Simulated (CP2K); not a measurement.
# AM1 run of CHClNOSi (SMILES O=C=N[SiH]Cl)

Aim: the vertical ionisation energy of CHClNOSi at AM1, from 2 runs. 

The calculation is run with CP2K 2026.2.

4 further runs of the same task are left out: 2 that didn't finish, 2 set aside as unsound or not needed.

## 1. The system as given

CHClNOSi has 6 atoms, charge 0, and is taken as a doublet. As SMILES, `O=C=N[SiH]Cl`. Geometry: relaxed at GFN2-xTB. This is one conformer, not always the lowest.

Bond lengths: O1–C2 1.156 Å, C2–N3 1.192 Å, N3–Si4 1.717 Å, Si4–Cl5 2.017 Å, Si4–H6 1.447 Å. Angles: O1–C2–N3 175.7°, C2–N3–Si4 153.2°, N3–Si4–Cl5 110.3°, N3–Si4–H6 103.9°, Cl5–Si4–H6 114.1°.

## 2. A single-point energy at AM1

Input file job.inp:

```
&GLOBAL
  PROJECT job
  RUN_TYPE ENERGY
  PRINT_LEVEL MEDIUM
&END GLOBAL

&FORCE_EVAL
  METHOD QS
  &DFT
    CHARGE 0
    MULTIPLICITY 2
    UKS T
    &QS
      METHOD AM1
      EPS_DEFAULT 1.0E-10
      &SE
        &COULOMB
          CUTOFF [angstrom] 50
          RC_RANGE [angstrom] 0
        &END COULOMB
        &EXCHANGE
          CUTOFF [angstrom] 50
          RC_RANGE [angstrom] 0
        &END EXCHANGE
      &END SE
    &END QS
    &POISSON
      PERIODIC NONE
      POISSON_SOLVER ANALYTIC
    &END POISSON
    &SCF
      SCF_GUESS ATOMIC
      EPS_SCF 1.0E-07
      MAX_SCF 80
      ADDED_MOS 2
      &DIAGONALIZATION
        ALGORITHM STANDARD
      &END DIAGONALIZATION
      &MIXING
        METHOD DIRECT_P_MIXING
        ALPHA 0.4
      &END MIXING
    &END SCF
    &PRINT
      &MOMENTS
        PERIODIC F
        REFERENCE COM
        MAX_MOMENT 1
      &END MOMENTS
      &MO ON
        ENERGIES T
        OCCUPATION_NUMBERS T
        NDIGITS 6
        &EACH
          QS_SCF 0
        &END EACH
        ADD_LAST NUMERIC
      &END MO
      &HIRSHFELD OFF
      &END HIRSHFELD
    &END PRINT
  &END DFT
  &SUBSYS
    &CELL
      ABC [angstrom] 14 16.1 16
      PERIODIC NONE
    &END CELL
    &COORD
      O      5.985835    10.075990     9.997750
      C      6.384745     9.179170     9.387050
      N      6.725425     8.207190     8.786600
      Si     7.794325     7.330750     7.768710
      Cl     8.014165     8.280110     6.002250
      H      7.180915     6.024010     7.664260
    &END COORD
  &END SUBSYS
&END FORCE_EVAL
```

Started as:

```console
OMP_NUM_THREADS=1 cp2k.psmp -i job.inp -o job.out
```

The log of the run:

```text
CP2K| version string:                                       CP2K version 2026.2
[...]
 GLOBAL| Method name                                                        CP2K
[...]
 GLOBAL| Run type                                                         ENERGY
[...]
                             - Atoms:                                          6
[...]
                             - Spherical basis functions:                     21
[...]
 Number of electrons:                                                         14
[...]
     1 P_Mix/Diag. 0.40E+00    0.0     0.37793638       -35.9920102568 -3.60E+01
[...]
    30 DIIS/Diag.  0.75E-07    0.0     0.00000008       -41.4479884062 -1.85E-13
  *** SCF run converged in    30 steps ***
  Core-core repulsion energy [eV]:                           1570.68312466141992
  Core Hamiltonian energy [eV]:                             -1847.65608230510884
  Two-electron integral energy [eV]:                        -1701.76832991659944
  Electronic energy [eV]:                                   -2698.54024726340867
  Total energy [eV]:                                        -1127.85712260198852
  Atomic reference energy [eV]:                              1125.02973060539784
  Heat of formation [kcal/mol]:                               -65.20121354278776
[...]
 SE_DIPOLE| Moment [Debye]         -1.38010666       1.50621073      -0.42828794
 SE_DIPOLE| Derivative [a.u.]       0.00000000       0.00000000       0.00000000
 ENERGY| Total FORCE_EVAL ( QS ) energy [hartree]            -41.447988406155361
[...]
```

It took 0.48 s on 1 thread of Arm Neoverse N1, shared host; peak memory 0.14 GiB.

## 3. The singlet cation, same level

Input file molecule.inp:

```
&GLOBAL
   PROJECT molecule
   RUN_TYPE ENERGY
   PRINT_LEVEL MEDIUM
&END

&FORCE_EVAL
   METHOD QUICKSTEP
   &DFT
      CHARGE 1
      MULTIPLICITY 1
      &QS
         METHOD AM1
         EPS_DEFAULT 1.0E-10
         &SE
            &COULOMB
               CUTOFF [angstrom] 50
               RC_RANGE [angstrom] 0
            &END
            &EXCHANGE
               CUTOFF [angstrom] 50
               RC_RANGE [angstrom] 0
            &END
         &END
      &END
      &POISSON
         PERIODIC NONE
         POISSON_SOLVER ANALYTIC
      &END
      &SCF
         SCF_GUESS ATOMIC
         EPS_SCF 1.0E-07
         MAX_SCF 100
         ADDED_MOS 2
         &DIAGONALIZATION
            ALGORITHM STANDARD
         &END
         &MIXING
            METHOD DIRECT_P_MIXING
            ALPHA 0.4
         &END
      &END
      &PRINT
         &MOMENTS
            PERIODIC F
            REFERENCE COM
            MAX_MOMENT 1
         &END
         &MO ON
            ENERGIES T
            OCCUPATION_NUMBERS T
            NDIGITS 6
            &EACH
               QS_SCF 0
            &END
            ADD_LAST NUMERIC
         &END
         &HIRSHFELD OFF
         &END
      &END
   &END
   &SUBSYS
      &CELL
         ABC [angstrom] 14 16.1 16
         PERIODIC NONE
      &END
      &COORD
         O      5.985835    10.075990     9.997750
         C      6.384745     9.179170     9.387050
         N      6.725425     8.207190     8.786600
         Si     7.794325     7.330750     7.768710
         Cl     8.014165     8.280110     6.002250
         H      7.180915     6.024010     7.664260
      &END
   &END
&END
```

Started as:

```console
OMP_NUM_THREADS=1 cp2k.psmp molecule.inp > molecule.out
```

The log of the run:

```text
CP2K| version string:                                       CP2K version 2026.2
[...]
 GLOBAL| Method name                                                        CP2K
[...]
 GLOBAL| Run type                                                         ENERGY
[...]
                             - Atoms:                                          6
[...]
                             - Spherical basis functions:                     21
[...]
 Number of electrons:                                                         26
[...]
     1 P_Mix/Diag. 0.40E+00    0.0     0.71489675       -35.4358667902 -3.54E+01
[...]
    22 DIIS/Diag.  0.42E-07    0.0     0.00000009       -41.1275807466 -4.97E-14
  *** SCF run converged in    22 steps ***
  Core-core repulsion energy [eV]:                           1570.68312466141992
  Core Hamiltonian energy [eV]:                             -1805.18390443376074
  Two-electron integral energy [eV]:                        -1769.27521403229935
  Electronic energy [eV]:                                   -2689.82151144991030
  Total energy [eV]:                                        -1119.13838678849038
  Atomic reference energy [eV]:                              1125.02973060539784
  Heat of formation [kcal/mol]:                               135.85762664793302
[...]
 SE_DIPOLE| Moment [Debye]         -3.38346722       3.54822000      -1.46034014
 SE_DIPOLE| Derivative [a.u.]       0.00000000       0.00000000       0.00000000
 ENERGY| Total FORCE_EVAL ( QS ) energy [hartree]            -41.127580746645698
[...]
```

Run time: 0.42 s. Hardware: 1 thread of Arm Neoverse N1, shared host; peak memory 0.14 GiB.

## 4. Outcome

Level: AM1.

| quantity | value |
| --- | --- |
| doublet CHClNOSi: total energy | -41.44799 Eh |
| doublet CHClNOSi: dipole moment | 2.09 D |
| doublet CHClNOSi: HOMO energy (highest over α and β) | -9.06 eV |
| doublet CHClNOSi: LUMO energy (lowest over α and β) | -1.29 eV |
| doublet CHClNOSi: heat of formation | -65.2 kcal/mol |
| singlet cation: total energy | -41.12758 Eh |
| singlet cation: HOMO energy | -16.77 eV |
| singlet cation: LUMO energy | -8.31 eV |
| singlet cation: HOMO–LUMO gap | 8.46 eV |
| singlet cation: heat of formation | 135.9 kcal/mol |
| vertical ionisation energy (to the singlet cation) | 8.719 eV |

Removing an electron at fixed nuclei costs 8.72 eV (841 kJ/mol). Only the singlet of the ionised species was computed; a triplet could lie lower.
